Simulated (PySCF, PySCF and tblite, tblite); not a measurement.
# C5H7NO: a path driven as rotation about a bond, and NMR exchange

How fast is rotation about a bond in C5H7NO (`C#CC(=O)N(C)C`), and when do the exchanging lines merge?

Programs: PySCF 2.14.0 with density-fitted response routines of our own, and tblite 0.8.0. All values are computed, except where a source is named. Atoms count from 0 throughout.

## Step 1: The starting structure

14 atoms, charge 0, multiplicity 1; geometry from: force field or distance geometry start.

Bonds of the start (Å): C0–C1 1.21, C0–H7 1.07, C1–C2 1.44, C2–N4 1.40, C2–O3 1.22, C5–H10 1.09, C5–H8 1.10, C5–H9 1.09, C6–H11 1.09, C6–H12 1.11, C6–H13 1.09, N4–C5 1.46, N4–C6 1.45.

## Step 2: GFN2-xTB relaxation, start minimum

Job settings and geometry (Å):

```
{"job": {"xc": "GFN2-xTB", "basis": "xTB", "kind": "relax"}, "charge": 0, "multiplicity": 1}
C      3.001100     0.471500     0.446600
C      1.980500    -0.074100     0.084400
C      0.794000    -0.766200    -0.342100
O      0.925700    -1.765800    -1.033100
N     -0.453700    -0.240300     0.023400
C     -1.652600    -0.831200    -0.559100
C     -0.613800     1.048800     0.673100
H      3.898300     0.958900     0.759500
H     -1.456500    -1.842300    -0.934100
H     -1.993400    -0.200500    -1.377900
H     -2.428100    -0.884400     0.209500
H      0.252500     1.305000     1.282600
H     -1.494000     1.007200     1.343200
H     -0.760700     1.813000    -0.090200
```

Started as:

```console
OMP_NUM_THREADS=1 python ens_run.py task.json out
```

This one command runs the whole study; its stages follow in the order run.

What it wrote:

```text
step      E/eV     max force
  0    -576.64034    1.626
  1    -576.67638    2.697
  2    -576.69928    1.829
  3    -576.73272    0.633
  4    -576.74572    0.360
  5    -576.75726    0.274
  6    -576.76187    0.190
  7    -576.76665    0.158
  8    -576.76921    0.147
  9    -576.77039    0.127
 10    -576.77110    0.074
 11    -576.77185    0.074
 12    -576.77300    0.086
 13    -576.77393    0.086
 14    -576.77517    0.097
 15    -576.77633    0.097
 16    -576.77739    0.079
 17    -576.77814    0.068
 18    -576.77861    0.050
 19    -576.77891    0.040
 20    -576.77916    0.038
 21    -576.77943    0.047
 22    -576.77972    0.052
 23    -576.78006    0.061
 24    -576.78045    0.068
 25    -576.78085    0.064
 26    -576.78123    0.055
 27    -576.78159    0.057
 28    -576.78195    0.052
 29    -576.78236    0.057
 30    -576.78279    0.051
 31    -576.78315    0.050
 32    -576.78347    0.045
 33    -576.78384    0.051
 34    -576.78434    0.071
 35    -576.78494    0.074
 36    -576.78552    0.061
 37    -576.78607    0.067
 38    -576.78657    0.060
 39    -576.78713    0.063
 40    -576.78780    0.069
 41    -576.78850    0.064
 42    -576.78910    0.052
 43    -576.78948    0.046
 44    -576.78965    0.064
 45    -576.78983    0.033
 46    -576.79000    0.028
 47    -576.79032    0.044
 48    -576.79050    0.049
 49    -576.79086    0.047
 50    -576.79110    0.031
 51    -576.79126    0.023
 52    -576.79134    0.019
 53    -576.79141    0.021
 54    -576.79148    0.021
 55    -576.79155    0.020
 56    -576.79158    0.013
 57    -576.79160    0.012
 58    -576.79162    0.016
 59    -576.79165    0.018
 60    -576.79168    0.018
 61    -576.79173    0.023
 62    -576.79180    0.025
 63    -576.79191    0.031
 64    -576.79208    0.040
 65    -576.79231    0.038
 66    -576.79248    0.051
 67    -576.79253    0.141
 68    -576.79266    0.021
 69    -576.79271    0.029
 70    -576.79276    0.026
 71    -576.79279    0.014
 72    -576.79283    0.014
 73    -576.79286    0.015
 74    -576.79288    0.017
 75    -576.79291    0.012
 76    -576.79295    0.016
 77    -576.79298    0.012
 78    -576.79299    0.008
 79    -576.79300    0.008
 80    -576.79301    0.009
 81    -576.79302    0.010
 82    -576.79303    0.008
 83    -576.79304    0.009
 84    -576.79306    0.013
 85    -576.79308    0.021
 86    -576.79312    0.031
 87    -576.79318    0.034
 88    -576.79322    0.023
 89    -576.79324    0.011
 90    -576.79326    0.011
 91    -576.79327    0.008
 92    -576.79327    0.006
 93    -576.79328    0.004
 94    -576.79328    0.002
```

The energy fell by 0.153 eV, and the atoms moved 0.21 Å (root mean square).

## Step 3: Relaxed scan, rotation

Job settings and geometry (Å):

```
{"job": {"xc": "GFN2-xTB", "basis": "xTB", "coordinate": [["t", [1, 2, 4, 5], 0.25], ["t", [1, 2, 4, 6], 0.25], ["t", [3, 2, 4, 5], 0.25], ["t", [3, 2, 4, 6], 0.25]], "kind": "drive"}, "charge": 0, "multiplicity": 1}
C      2.973450     0.403424     0.540739
C      1.920844    -0.047183     0.180583
C      0.768421    -0.757774    -0.334595
O      0.898694    -1.811100    -0.930436
N     -0.429203    -0.170237    -0.102532
C     -1.633176    -0.808017    -0.573278
C     -0.603036     1.076243     0.593267
H      3.872036     0.833658     0.874124
H     -1.354009    -1.728771    -1.082633
H     -2.163856    -0.153374    -1.268986
H     -2.292866    -1.042213     0.266010
H      0.362588     1.463114     0.911671
H     -1.237411     0.931658     1.472676
H     -1.083155     1.810100    -0.060962
```

What it wrote:

```text
point  coordinate     E/eV
  0    -75.500     -576.74880
  1    -61.200     -576.62144
  2    -46.700     -576.42355
  3    -31.500     -576.19654
  4    -15.700     -576.02737
  5      0.300     -575.96798
  6     16.300     -576.03387
  7     32.100     -576.20627
  8     47.200     -576.42921
  9     61.800     -576.62625
 10     76.100     -576.75126
 11     90.300     -576.79248
```

The highest point is number 5, 18.0 kcal/mol above the first.

## Step 4: Nudged elastic band, leg 1

The job, as its differences from that of step 3:

```diff
@@ -1,2 +1,2 @@
-{"job": {"xc": "GFN2-xTB", "basis": "xTB", "coordinate": [["t", [1, 2, 4, 5], 0.25], ["t", [1, 2, 4, 6], 0.25], ["t", [3, 2, 4, 5], 0.25], ["t", [3, 2, 4, 6], 0.25]], "kind": "drive"}, "charge": 0, "multiplicity": 1}
+{"job": {"xc": "GFN2-xTB", "basis": "xTB", "kind": "neb"}, "charge": 0, "multiplicity": 1}
 C      2.973450     0.403424     0.540739
```

What it wrote:

```text
image   E - E0 / eV
  0       0.0000
  1       0.1533
  2       0.5399
  3       0.8250
  4       0.5275
  5       0.1397
  6       0.0000
```

The highest point is number 3, 19.0 kcal/mol above the first.

## Step 5: Saddle search, leg 1

Job settings and geometry (Å):

```
{"job": {"xc": "GFN2-xTB", "basis": "xTB", "kind": "saddle"}, "charge": 0, "multiplicity": 1}
C      3.028890    -0.483544     0.629970
C      2.008910    -0.264464     0.034087
C      0.784863     0.002883    -0.671279
O      0.708234     0.198033    -1.853567
N     -0.330338     0.005112     0.239842
C     -1.267013    -1.053167    -0.104262
C     -0.963995     1.314125     0.258268
H      3.914640    -0.676277     1.161647
H     -0.734012    -2.003328    -0.115801
H     -1.743526    -0.898567    -1.081798
H     -2.036240    -1.091075     0.665850
H     -0.223944     2.057827     0.552412
H     -1.760287     1.297708     1.000818
H     -1.386183     1.594733    -0.716188
```

What it wrote:

```text
step      E/eV     max force
  0    -575.96826   0.0280
  1    -575.96877   0.0305
  2    -575.96880   0.0024
lowest wavenumbers (cm-1): -128.4 115.7 162.1 200.2 202.2 255.4
```

Point group Cs; 1 imaginary mode, 128i cm⁻¹, carried by O3, C5, C6, C1. Steps downhill from it reached both ends.

## Step 6: Saddle search, other pyramid

Job settings and geometry (Å):

```
{"job": {"xc": "GFN2-xTB", "basis": "xTB", "kind": "saddle"}, "charge": 0, "multiplicity": 1}
C      3.037675    -0.483802     0.622231
C      2.010393    -0.262177     0.040412
C      0.783996     0.003648    -0.661731
O      0.708071     0.198083    -1.844347
N     -0.333665     0.004003     0.246469
C     -0.178600     1.061144     1.233798
C     -0.479598    -1.304985     0.864238
H      3.931138    -0.678480     1.140479
H     -0.093964     2.015642     0.715296
H      0.704606     0.920650     1.871416
H     -1.070376     1.078320     1.858393
H     -0.614755    -2.049597     0.080330
H     -1.369669    -1.289215     1.491401
H      0.387786    -1.584249     1.477574
```

What it wrote:

```text
step      E/eV     max force
  0    -575.90707   0.6072
  1    -575.94116   0.1033
  2    -575.94246   0.0171
  3    -575.94252   0.0351
  4    -575.94262   0.0041
lowest wavenumbers (cm-1): -116.1 109.2 149.8 202.2 205.6 245.7
```

Point group Cs; 1 imaginary mode, 116i cm⁻¹, carried by O3, C5, C6, C1. Steps downhill from it reached both ends.

## Step 7: DFT refinement, start: PBE0-D3(BJ)/def2-SVP

Job settings and geometry (Å):

```
{"job": {"xc": "PBE0", "basis": "def2-SVP", "kind": "refine"}, "charge": 0, "multiplicity": 1}
C      2.973450     0.403424     0.540739
C      1.920844    -0.047183     0.180583
C      0.768421    -0.757774    -0.334595
O      0.898694    -1.811100    -0.930436
N     -0.429203    -0.170237    -0.102532
C     -1.633176    -0.808017    -0.573278
C     -0.603036     1.076243     0.593267
H      3.872036     0.833658     0.874124
H     -1.354009    -1.728771    -1.082633
H     -2.163856    -0.153374    -1.268986
H     -2.292866    -1.042213     0.266010
H      0.362588     1.463114     0.911671
H     -1.237411     0.931658     1.472676
H     -1.083155     1.810100    -0.060962
```

What it wrote:

```text
step      E/eV     max force
  0     -8817.67850   1.0456
  1     -8817.71854   0.2918
  2     -8817.72148   0.3159
  3     -8817.72306   0.0403
  4     -8817.72309   0.0052
```

It took 41 s on 1 thread of Intel Xeon 6975P-C, shared host; peak memory 0.57 GiB.

Relaxing gained 0.045 eV and moved the atoms by 0.02 Å on average (rms).

**DFT refinement, saddle of leg 1: PBE0-D3(BJ)/def2-SVP**

Job settings and geometry (Å):

```
{"job": {"xc": "PBE0", "basis": "def2-SVP", "kind": "refine"}, "charge": 0, "multiplicity": 1}
C      3.037675    -0.483802     0.622231
C      2.010393    -0.262177     0.040412
C      0.783996     0.003648    -0.661731
O      0.708071     0.198083    -1.844347
N     -0.333665     0.004003     0.246469
C     -1.268786    -1.052891    -0.106994
C     -0.967723     1.313239     0.262512
H      3.931138    -0.678480     1.140479
H     -0.744300    -2.007582    -0.083458
H     -1.712158    -0.912536    -1.102017
H     -2.062631    -1.069531     0.638130
H     -0.227766     2.057659     0.554967
H     -1.763732     1.298004     1.005442
H     -1.390510     1.592361    -0.712097
```

What it wrote:

```text
step      E/eV     max force
  0     -8816.74401   1.0340
  1     -8816.79578   0.1720
  2     -8816.79679   0.1081
  3     -8816.79706   0.0333
  4     -8816.79694   0.0400
  5     -8816.79717   0.0162
  6     -8816.79715   0.0109
```

It took 61 s on 1 thread of Intel Xeon 6975P-C, shared host; peak memory 0.59 GiB.

Gain 0.053 eV; displacement 0.04 Å root mean square.

**DFT refinement: PBE0-D3(BJ)/def2-SVP**

Job settings and geometry (Å):

```
{"job": {"xc": "PBE0", "basis": "def2-SVP", "kind": "refine"}, "charge": 0, "multiplicity": 1}
C      3.120231    -0.488373     0.571153
C      2.087779    -0.267357    -0.002234
C      0.810975    -0.003868    -0.631742
O      0.686314     0.197954    -1.805467
N     -0.306912    -0.002711     0.267936
C     -0.205014     1.064267     1.245776
C     -0.504893    -1.304668     0.876594
H      4.036752    -0.680169     1.049303
H     -0.068840     2.010433     0.724250
H      0.625225     0.922042     1.953621
H     -1.140258     1.104309     1.802689
H     -0.582906    -2.054487     0.090566
H     -1.442631    -1.280828     1.430482
H      0.307215    -1.587556     1.563035
```

What it wrote:

```text
step      E/eV     max force
  0     -8816.75395   1.0246
  1     -8816.80015   0.2055
  2     -8816.79974   0.1867
  3     -8816.80071   0.0705
  4     -8816.80082   0.0512
  5     -8816.80077   0.0406
  6     -8816.80087   0.0099
```

Wall time 68 s (1 thread of Intel Xeon 6975P-C, shared host); peak memory 0.61 GiB.

The energy fell by 0.047 eV, and the atoms moved 0.04 Å (root mean square).

[end of part 1 of 2]
